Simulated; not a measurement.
From input file to script: GeH₂OS, SMILES [OH][Ge][SH] in the program.

```yaml
crystal:
  periodic: [false, false, false]
  atoms:
    - { symbol: O, position_ang: [-1.3709, -1.1685, 0.1405] }
    - { symbol: Ge, position_ang: [-0.7211, 0.5119, -0.0243] }
    - { symbol: S, position_ang: [1.414, 0.3542, -0.5095] }
    - { symbol: H, position_ang: [-0.8714, -1.5156, 0.8958] }
    - { symbol: H, position_ang: [1.5994, 1.7444, -0.5439] }
basis:
  gaussian:
    orbitals: def2-SVP
correlation:
  active_space:
    window:
      electrons: 4
      orbitals: 5
```

The script, `cas_geh2os.py`:
```python
"""Static correlation in GeH2OS: natural occupations of an active space."""

import dft


def main() -> None:
    molecule = (
        dft.Crystal.molecule()
        .atom("O", (-1.3709, -1.1685, 0.1405))
        .atom("Ge", (-0.7211, 0.5119, -0.0243))
        .atom("S", (1.414, 0.3542, -0.5095))
        .atom("H", (-0.8714, -1.5156, 0.8958))
        .atom("H", (1.5994, 1.7444, -0.5439))
    )

    job = (
        molecule.calculation()
        .basis(gaussian="def2-SVP")
        .correlation(active_electrons=4, active_orbitals=5)  # correlation on top of the mean field
    )
    for method in [None]:
        data = (job if method is None else job.correlation(method)).run(threads=1, pin="off").report
        space = data["configurations"]
        state = space["states"][0]
        print(method or "casscf", f"total {data['free_energy_ev'] / 27.211386246:.6f} Ha, active-space state {state['energy']['hartree']:.6f} Ha, mean field {data['reference_energy_ev'] / 27.211386246:.6f} Ha")
        print("  determinants", state["n_determinants"], " natural occupations", [round(n, 3) for n in space["natural_occupations"]])
    print("effectively unpaired electrons, sum of min(n, 2 - n):", round(sum(min(n, 2 - n) for n in space["natural_occupations"]), 3))


if __name__ == "__main__":
    main()
```

Output of `python cas_geh2os.py`:
```text
casscf total -2548.559872 Ha, active-space state -2548.559872 Ha, mean field -2548.501731 Ha
  determinants 100  natural occupations [1.975, 1.973, 0.025, 0.024, 0.004]
effectively unpaired electrons, sum of min(n, 2 - n): 0.104
```

Notes:
- Total energies depend on the basis set; only differences at equal settings carry meaning.
- The geometry is a force-field or estimated start, not a minimum of this method, and the basis set is short of its limit. The active space starts as a window about the frontier orbitals and is then optimised, not chosen by chemistry.
- Run time: 13 s on 1 thread of Arm Neoverse V2, on a shared host, peak memory 0.22 GiB.

(Lines on the test bed's own set-up are left out of the output.)
